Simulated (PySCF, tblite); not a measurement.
# C5H5NO: bond homolysis, EPR parameters, part 4 of 4

tblite 0.8.0 and PySCF 2.14.0. Atoms count from 0.

### Step 25. Single point (C₄H₂NO radical): PBE0-D3(BJ)/def2-TZVP

Geometry: GFN2-xTB.

The job: settings as JSON, then the geometry in Å.

```
{"job": {"kind": "sp", "xc": "PBE0", "basis": "def2-TZVP", "d3": "d3bj", "grid": 2}, "charge": 0, "multiplicity": 2}
C     -2.125839    -0.520076    -0.550409
C     -0.837739    -0.113020    -0.192870
C     -0.636572     1.182742     0.360873
N     -0.520698     2.232316     0.801326
C      0.293610    -0.819926    -0.309714
O      1.296887    -1.397374    -0.394821
H     -2.951304     0.146591    -0.403440
H     -2.295439    -1.492463    -0.967891
```

What it wrote:

```text
coarse grid: 7736 points
cycle   1  E = -283.1513429304  dE =  1.142e+00  |g| = 5.617e-01  |ddm| = 2.042e+00
cycle   2  E = -282.5718122086  dE =  5.795e-01  |g| = 1.352e+00  |ddm| = 1.390e+00
cycle   3  E = -283.2832091167  dE = -7.114e-01  |g| = 1.297e-01  |ddm| = 9.808e-01
cycle   4  E = -283.2894497566  dE = -6.241e-03  |g| = 8.039e-02  |ddm| = 1.657e-01
cycle   5  E = -283.2927884451  dE = -3.339e-03  |g| = 1.263e-02  |ddm| = 6.876e-02
cycle   6  E = -283.2929193119  dE = -1.309e-04  |g| = 4.851e-03  |ddm| = 1.752e-02
cycle   7  E = -283.2929468950  dE = -2.758e-05  |g| = 4.369e-03  |ddm| = 9.259e-03
cycle   8  E = -283.2929561097  dE = -9.215e-06  |g| = 1.857e-03  |ddm| = 4.518e-03
final grid: 77776 points
cycle   9  E = -283.2834368592  dE = -1.350e-05  |g| = 9.010e-03  |ddm| = 6.353e-02
cycle  10  E = -283.2833288915  dE =  1.080e-04  |g| = 1.911e-02  |ddm| = 1.952e-02
cycle  11  E = -283.2834675565  dE = -1.387e-04  |g| = 9.280e-04  |ddm| = 1.315e-02
cycle  12  E = -283.2834679177  dE = -3.612e-07  |g| = 3.653e-04  |ddm| = 1.123e-03
cycle  13  E = -283.2834679836  dE = -6.590e-08  |g| = 2.950e-04  |ddm| = 4.476e-04
cycle  14  E = -283.2834680550  dE = -7.138e-08  |g| = 1.139e-04  |ddm| = 3.136e-04
cycle  15  E = -283.2834680810  dE = -2.603e-08  |g| = 8.126e-05  |ddm| = 2.742e-04
cycle  16  E = -283.2834680888  dE = -7.757e-09  |g| = 2.084e-05  |ddm| = 1.393e-04
converged SCF energy = -283.2834680888
```

Wall time 32 s (1 thread of Intel Xeon at 2.50GHz, shared host); peak memory 0.63 GiB.

### Step 26. Single point (CH₃ radical): PBE0-D3(BJ)/def2-TZVP

Geometry: GFN2-xTB.

The job: settings as JSON, then the geometry in Å.

```
{"job": {"kind": "sp", "xc": "PBE0", "basis": "def2-TZVP", "d3": "d3bj", "grid": 2}, "charge": 0, "multiplicity": 2}
C      1.954384     0.202297     0.377692
H      1.754808     0.960928    -0.346264
H      1.518517     0.262814     1.350206
H      2.590365    -0.617832     0.128419
```

What it wrote:

```text
coarse grid: 2952 points
cycle   1  E = -39.7933655618  dE = -1.649e-01  |g| = 1.227e-01  |ddm| = 8.197e-01
cycle   2  E = -39.7965596138  dE = -3.194e-03  |g| = 9.986e-02  |ddm| = 1.333e-01
cycle   3  E = -39.8017776958  dE = -5.218e-03  |g| = 1.254e-02  |ddm| = 7.007e-02
cycle   4  E = -39.8018911071  dE = -1.134e-04  |g| = 1.945e-03  |ddm| = 1.093e-02
cycle   5  E = -39.8018967777  dE = -5.671e-06  |g| = 4.413e-04  |ddm| = 3.299e-03
final grid: 27328 points
cycle   6  E = -39.7993869491  dE = -1.307e-05  |g| = 2.447e-03  |ddm| = 1.099e-02
cycle   7  E = -39.7993873924  dE = -4.433e-07  |g| = 2.282e-03  |ddm| = 2.910e-03
cycle   8  E = -39.7993900138  dE = -2.621e-06  |g| = 8.559e-05  |ddm| = 1.396e-03
cycle   9  E = -39.7993900251  dE = -1.133e-08  |g| = 2.537e-05  |ddm| = 1.489e-04
cycle  10  E = -39.7993900262  dE = -1.071e-09  |g| = 3.980e-06  |ddm| = 4.993e-05
converged SCF energy = -39.7993900262
```

Run time: 1.2 s. Hardware: 1 thread of Intel Xeon at 2.50GHz, shared host; peak memory 0.61 GiB.

### Step 27. Bond homolysis: PBE0-D3(BJ)/def2-TZVP

This step combines the energies above: geometries from GFN2-xTB, zero-point and thermal terms from GFN2-xTB.

The job: settings as JSON, then the geometry in Å.

```
{"job": {"kind": "bd", "cap": 6, "level": {"xc": "PBE0", "basis": "def2-TZVP", "d3": "d3bj"}}, "charge": 0, "multiplicity": 1}
C     -1.904767    -0.530240    -0.519955
C     -0.767812     0.042042    -0.111576
C     -0.756561     1.352778     0.421802
N     -0.746284     2.414307     0.854013
C      0.536014    -0.700868    -0.207343
C      1.732895     0.052771     0.294040
O      0.579651    -1.817073    -0.658887
H     -2.856776    -0.029765    -0.465620
H     -1.878674    -1.531215    -0.920250
H      1.845519     0.979584    -0.267192
H      1.589549     0.318512     1.340709
H      2.629642    -0.552205     0.188204
```

Output (the driver's rows laid out field by field):

```text
homolysis bond by bond, PBE0-D3(BJ)/def2-TZVP // GFN2-xTB

row 1
  atoms                   1 2
  elements                C C
  length                  1.4151
  fragments               formula C4H5O, charge 0, multiplicity 2, smiles C=[C]C(C)=O, kept yes, pieces 1, point_group C1, largest_spin C 0.729; formula CN, charge 0, multiplicity 2, smiles [C]#N, kept yes, pieces 1, point_group Cinfv, largest_spin C 0.934
  electronic              562.59
  zero_kelvin             542.34
  enthalpy                548.21
  free_energy             493.81

row 2
  atoms                   1 4
  elements                C C
  length                  1.5037
  fragments               formula C3H2N, charge 0, multiplicity 2, smiles C=[C]C#N, kept yes, pieces 1, point_group C2v, largest_spin C 0.754; formula C2H3O, charge 0, multiplicity 2, smiles C[C]=O, kept yes, pieces 1, point_group Cs, largest_spin C 0.64
  electronic              378.11
  zero_kelvin             354.95
  enthalpy                360.67
  free_energy             302.76

row 3
  atoms                   5 9
  elements                C H
  length                  1.0893
  fragments               formula C5H4NO, charge 0, multiplicity 2, smiles [CH2]C(=O)C(=C)C#N, kept yes, pieces 1, point_group Cs, largest_spin C 0.808; formula H, charge 0, multiplicity 2, smiles [H], kept yes, pieces 1
  electronic              411.86
  zero_kelvin             375.7
  enthalpy                381.41
  free_energy             347.16

row 4
  atoms                   0 7
  elements                C H
  length                  1.0769
  fragments               formula C5H4NO, charge 0, multiplicity 2, smiles [CH]=C(C#N)C(C)=O, kept yes, pieces 1, point_group Cs, largest_spin C 1.073; formula H, charge 0, multiplicity 2, smiles [H], kept yes, pieces 1
  electronic              495.33
  zero_kelvin             460.77
  enthalpy                467.19
  free_energy             429.92

row 5
  atoms                   4 5
  elements                C C
  length                  1.5006
  fragments               formula C4H2NO, charge 0, multiplicity 2, smiles C=C([C]=O)C#N, kept yes, pieces 1, point_group Cs, largest_spin C 0.794; formula CH3, charge 0, multiplicity 2, smiles [CH3], kept yes, pieces 1, point_group D3h, largest_spin C 1.09
  electronic              376.55
  zero_kelvin             348.53
  enthalpy                355.45
  free_energy             304.4
```

It took 4.5 min on 1 thread of Intel Xeon at 2.50GHz, shared host; peak memory 0.61 GiB.

Some single points behind these values are not shown above.

Dissociation energies (kJ/mol, gas phase, 298 K for the thermal columns):

```
 bond                 fragments  electronic  enthalpy  free energy
C1–C2       C=[C]C(C)=O + [C]#N       562.6     548.2        493.8
C1–C4         C=[C]C#N + C[C]=O       378.1     360.7        302.8
C5–H9  [CH2]C(=O)C(=C)C#N + [H]       411.9     381.4        347.2
C0–H7   [CH]=C(C#N)C(C)=O + [H]       495.3     467.2        429.9
C4–C5     C=C([C]=O)C#N + [CH3]       376.6     355.4        304.4
```

### Step 28. EPR parameters (C4H2NO radical): UKS B3LYP, pcH-1 on C H N O

The job: settings as JSON, then the geometry in Å.

```
{"job": {"kind": "epr", "basis": "pcH-1"}, "charge": 0, "multiplicity": 2}
C     -2.125839    -0.520076    -0.550409
C     -0.837739    -0.113020    -0.192870
C     -0.636572     1.182742     0.360873
N     -0.520698     2.232316     0.801326
C      0.293610    -0.819926    -0.309714
O      1.296887    -1.397374    -0.394821
H     -2.951304     0.146591    -0.403440
H     -2.295439    -1.492463    -0.967891
```

With the program's defaults for keys left out, this is: UKS B3LYP, pcH-1 on C H N O, non-relativistic, mean-field spin-orbit, GIAO.

What it wrote:

```text
UKS, coarse grid
  cycle   1  E = -283.35871412  |g| = 5.98e-01
  cycle   2  E = -282.60808003  |g| = 1.52e+00
  cycle   3  E = -283.50054417  |g| = 1.56e-01
  cycle   4  E = -283.50952536  |g| = 9.94e-02
  cycle   5  E = -283.51436209  |g| = 1.65e-02
  cycle   6  E = -283.51449741  |g| = 9.03e-03
  cycle   7  E = -283.51452894  |g| = 6.38e-03
  cycle   8  E = -283.51454946  |g| = 1.65e-03
  cycle   9  E = -283.51455165  |g| = 7.46e-04
UKS, final grid
  cycle   1  E = -283.51454936  |g| = 1.09e-03
  cycle   2  E = -283.51454810  |g| = 2.12e-03
  cycle   3  E = -283.51454989  |g| = 3.58e-04
  cycle   4  E = -283.51454994  |g| = 7.59e-05
  cycle   5  E = -283.51454996  |g| = 5.80e-05
  cycle   6  E = -283.51454996  |g| = 3.16e-05
  cycle   7  E = -283.51454996  |g| = 9.79e-06
E = -283.51454996 Eh   <S^2> = 0.7636 (exact 0.7500)
g shifts (ppm)      1          2          3
  rmc          -174       -174       -174
  gc             41         -2         34
  oz_so       -4179        -55       1287
  total       -4312       -231       1148
hyperfine (MHz)  atom isotope    a_iso     a_fc   dipolar eigenvalues
    0   13C      68.67      68.67    -65.64    -64.50    130.13
    1   13C     -41.13     -41.13    -11.63      2.57      9.06
    2   13C       4.04       4.04     -0.69      0.05      0.64
    3   14N      -0.33      -0.33     -0.88     -0.04      0.92
    4   13C      18.13      18.13    -26.02    -23.07     49.09
    5   17O     -11.75     -11.75    -49.89     24.00     25.89
    6    1H     -53.90     -53.90    -31.79      0.05     31.74
    7    1H     -51.19     -51.19    -29.92     -0.69     30.61
```

Wall time 60 s (1 thread of Intel Xeon at 2.50GHz, shared host); peak memory 0.67 GiB.

Principal g values 1.99801, 2.00209, 2.00347; g(iso) = 2.00119, against 2.00232 for a free electron.

Hyperfine couplings, nucleus by nucleus at this fixed geometry (no averaging over rotations):

```
nuclei  isotope  a(iso) (MHz)  a(iso) (G, at g = 2.0023)  largest dipolar term (MHz)
    C0      13C          68.7                       24.5                       130.1
    H6       1H         -53.9                      -19.2                       -31.8
    H7       1H         -51.2                      -18.3                        30.6
    C1      13C         -41.1                      -14.7                       -11.6
    C4      13C          18.1                        6.5                        49.1
    O5      17O         -11.8                       -4.2                       -49.9
    C2      13C           4.0                        1.4                        -0.7
    N3      14N          -0.3                       -0.1                         0.9
```

Mulliken spin populations:

```
atom  value (e)
  C0       0.86
  C1      -0.14
  C2       0.01
  N3      -0.02
  C4       0.25
  O5       0.11
  H6      -0.04
  H7      -0.04
```

In first order the couplings over 0.8 MHz of 1H give 4 distinct lines over 37.5 G.

### Step 29. Spectra of the species

The job: settings as JSON, then the geometry in Å.

```
{"job": {"kind": "bd", "cap": 6, "level": {"xc": "PBE0", "basis": "def2-TZVP", "d3": "d3bj"}, "spectra": true}, "charge": 0, "multiplicity": 1}
C     -1.904767    -0.530240    -0.519955
C     -0.767812     0.042042    -0.111576
C     -0.756561     1.352778     0.421802
N     -0.746284     2.414307     0.854013
C      0.536014    -0.700868    -0.207343
C      1.732895     0.052771     0.294040
O      0.579651    -1.817073    -0.658887
H     -2.856776    -0.029765    -0.465620
H     -1.878674    -1.531215    -0.920250
H      1.845519     0.979584    -0.267192
H      1.589549     0.318512     1.340709
H      2.629642    -0.552205     0.188204
```

What it wrote:

```text
epr C=C([C]=O)C#N +0: UKS B3LYP, pcH-1 on C H N O, non-relativistic, mean-field spin-orbit, GIAO
```

It took 60 s on 1 thread of Intel Xeon at 2.50GHz, shared host; peak memory 0.67 GiB.

This step only lists the spectra that were run on the species above.

### Step 30. Results

What follows sums up all 4 parts.

```
                                         quantity                  value
        strongest single infrared mode (GFN2-xTB)  1757 cm⁻¹, 307 km/mol
                     zero-point energy (GFN2-xTB)          53.9 kcal/mol
bond enthalpy (ΔH), C1–C2 (PBE0-D3(BJ)/def2-TZVP)           548.2 kJ/mol
bond enthalpy (ΔH), C1–C4 (PBE0-D3(BJ)/def2-TZVP)           360.7 kJ/mol
bond enthalpy (ΔH), C5–H9 (PBE0-D3(BJ)/def2-TZVP)           381.4 kJ/mol
bond enthalpy (ΔH), C0–H7 (PBE0-D3(BJ)/def2-TZVP)           467.2 kJ/mol
bond enthalpy (ΔH), C4–C5 (PBE0-D3(BJ)/def2-TZVP)           355.4 kJ/mol
```

What this shows: All 30 modes are real, so the xTB geometry is a minimum. The strongest single mode, at 1757 cm⁻¹, moves mainly C4 and O6. GFN2-xTB is a fitted tight-binding method: band positions and strengths are rough. Its intensities can rank the bands wrongly. At PBE0-D3(BJ)/def2-TZVP the bond enthalpy (ΔH) runs from 355.4 kJ/mol (C4–C5) to 548.2 kJ/mol (C1–C2).
